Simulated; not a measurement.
**C2H6AlB: rigid scan of one bond length**

Wanted for C2H6AlB: a rigid scan of one bond length.

Program: an electronic-structure code, driven from Python. Level of theory: PBE+D4/cc-pVDZ. These are calculated values, not measurements.

## 1. The structure

Bond lengths: Al1–B2 1.998 Å, B2–C3 1.591 Å, B2–C4 1.660 Å, C3–C4 1.499 Å, Al1–H5 1.630 Å, Al1–H6 1.660 Å, C3–H7 1.085 Å, C3–H8 1.157 Å, C4–H9 1.052 Å, C4–H10 1.167 Å. Angles (14 of 18 angles, heavy atoms first): Al1–B2–C3 151.7°, Al1–B2–C4 153.4°, C3–B2–C4 54.9°, B2–C3–C4 64.9°, B2–C4–C3 60.2°, B2–Al1–H5 122.5°, B2–Al1–H6 121.2°, B2–C3–H7 116.4°, B2–C3–H8 113.5°, C4–C3–H7 117.0°, C4–C3–H8 109.7°, B2–C4–H9 115.7°, B2–C4–H10 108.5°, C3–C4–H9 122.3°.

The script holds or builds the structure itself.

## 2. The script

scan_c2h6alb.py

```python
from dataclasses import dataclass

import dft as az
import matplotlib.pyplot as plt
import numpy as np


@dataclass(frozen=True)
class Options:
    basis: str = "cc-pVDZ"
    xc: str = "PBE"
    vdw: str = "d4"


settings = Options()

geometry_ang = [
    ("Al", [-1.4859, 1.1964, -1.063]),
    ("B", [-0.1344, 0.0915, -0.0907]),
    ("C", [0.7226, -1.2371, 0.087]),
    ("C", [1.0101, -0.1575, 1.0863]),
    ("H", [-2.245, 0.6689, -2.4051]),
    ("H", [-1.907, 2.709, -0.525]),
    ("H", [0.1896, -2.1111, 0.4452]),
    ("H", [1.6024, -1.3214, -0.6597]),
    ("H", [1.8667, 0.4503, 1.0262]),
    ("H", [0.464, -0.3402, 2.1019]),
]
system = az.Crystal.molecule()
for symbol, xyz in geometry_ang:
    system = system.atom(symbol, xyz)

symbols = [site.symbol for site in system.cartesian_sites]
start = np.array([site.position_ang for site in system.cartesian_sites])
axis = (start[6] - start[2]) / np.linalg.norm(start[6] - start[2])
moving = [6]
lengths, energies = [0.92, 1.0, 1.08, 1.19, 1.36, 1.63, 1.95, 2.39], []
for length in lengths:
    xyz = start.copy()
    xyz[moving] += (length - np.linalg.norm(start[6] - start[2])) * axis
    point = az.Crystal.molecule()
    for symbol, place in zip(symbols, xyz):
        point = point.atom(symbol, place.tolist())
    calculation = (
        point.calculation()
        .basis(gaussian=settings.basis)
        .functional(settings.xc, dispersion=settings.vdw)
    )
    summary = calculation.run().report
    energies.append(summary["free_energy_ev"])
    print(f"r = {length:6.3f} A  E = {energies[-1]:.5f} eV  <S^2> = {abs(summary['mean_field']['state']['spin_squared']):.3f}")

print("energy above the lowest point (eV):", [round(e - min(energies), 3) for e in energies])
plt.figure(figsize=(4.5, 3))
plt.plot(lengths, np.array(energies) - min(energies), "o-")
plt.xlabel("bond length (A)")
plt.ylabel("E - E(min) (eV)")
plt.tight_layout()
plt.savefig("scan.png", dpi=100)
```

## 3. What the engine is handed

The package turns the script's settings into the engine's input (first run):

```yaml
crystal:
  periodic: [false, false, false]
  atoms:
    - { symbol: Al, position_ang: [-1.4859, 1.1964, -1.063] }
    - { symbol: B, position_ang: [-0.1344, 0.0915, -0.0907] }
    - { symbol: C, position_ang: [0.7226, -1.2371, 0.087] }
    - { symbol: C, position_ang: [1.0101, -0.1575, 1.0863] }
    - { symbol: H, position_ang: [-2.245, 0.6689, -2.4051] }
    - { symbol: H, position_ang: [-1.907, 2.709, -0.525] }
    - { symbol: H, position_ang: [0.2704723029249982, -1.978487630850941, 0.39085017090481355] }
    - { symbol: H, position_ang: [1.6024, -1.3214, -0.6597] }
    - { symbol: H, position_ang: [1.8667, 0.4503, 1.0262] }
    - { symbol: H, position_ang: [0.464, -0.3402, 2.1019] }
basis:
  gaussian:
    orbitals: cc-pVDZ
hamiltonian:
  xc: pbe
  dispersion: d4
```

## 4. The run

Command:

```bash
> python scan_c2h6alb.py
```

Output:

```text
r =  0.920 A  E = -9433.26519 eV  <S^2> = 0.000
r =  1.000 A  E = -9433.84362 eV  <S^2> = 0.000
r =  1.080 A  E = -9434.04113 eV  <S^2> = 0.000
r =  1.190 A  E = -9433.93787 eV  <S^2> = 0.000
r =  1.360 A  E = -9433.36402 eV  <S^2> = 0.000
r =  1.630 A  E = -9432.20086 eV  <S^2> = 0.000
r =  1.950 A  E = -9430.99344 eV  <S^2> = 0.000
r =  2.390 A  E = -9429.88020 eV  <S^2> = 0.000
energy above the lowest point (eV): [0.776, 0.198, 0.0, 0.103, 0.677, 1.84, 3.048, 4.161]
```

Wall time 24 s (1 thread of Arm Neoverse V1, shared host); peak memory 0.23 GiB.

## 5. Inputs of later runs

The engine's inputs for some of the other runs:

Run 4, against run 1:

```diff
@@ -10 +10 @@
-    - { symbol: H, position_ang: [0.2704723029249982, -1.978487630850941, 0.39085017090481355] }
+    - { symbol: H, position_ang: [0.1377826526964651, -2.196068783383282, 0.4800235906268784] }
```

Run 6, against run 1:

```diff
@@ -10 +10 @@
-    - { symbol: H, position_ang: [0.2704723029249982, -1.978487630850941, 0.39085017090481355] }
+    - { symbol: H, position_ang: [-0.07845233286114439, -2.5506454763989495, 0.6253432375813543] }
```

Run 8, against run 1:

```diff
@@ -10 +10 @@
-    - { symbol: H, position_ang: [0.2704723029249982, -1.978487630850941, 0.39085017090481355] }
+    - { symbol: H, position_ang: [-0.45194912609701554, -3.163096127971466, 0.8763499005027222] }
```

## 6. The engine's runs

The 8 runs, in the order started:

| run | distance (Å) | energy from run 3 (eV) | SCF cycles | CPU time (s) |
| --- | --- | --- | --- | --- |
| 1 | 0.92 | 0.7759 | 21 | 2.3 |
| 2 | 1.00 | 0.1975 | 21 | 2.5 |
| 3 | 1.08 | 0.0000 | 21 | 2.5 |
| 4 | 1.19 | 0.1033 | 21 | 2.3 |
| 5 | 1.36 | 0.6771 | 23 | 2.5 |
| 6 | 1.63 | 1.8403 | 21 | 2.3 |
| 7 | 1.95 | 3.0477 | 24 | 2.6 |
| 8 | 2.39 | 4.1609 | 23 | 5.2 |

## 7. What came out

| quantity | value |
| --- | --- |
| runs compared | 8 |
| range of energy | 4.161 eV |
| lowest point, distance (Å) | 1.08 |

What this shows: The lowest point, at 1.08, lies inside the range. The ends stand 0.776 and 4.16 eV above it. The rest of the molecule is held rigid at a force-field or estimated start geometry, and the basis set is modest; single-reference methods fail as a bond breaks. The orbitals are restricted, so S² is zero by construction. Toward dissociation an unrestricted state can lie under the restricted one, by tenths of an eV for polar bonds under a functional and by 1 to 2 eV or more for others.
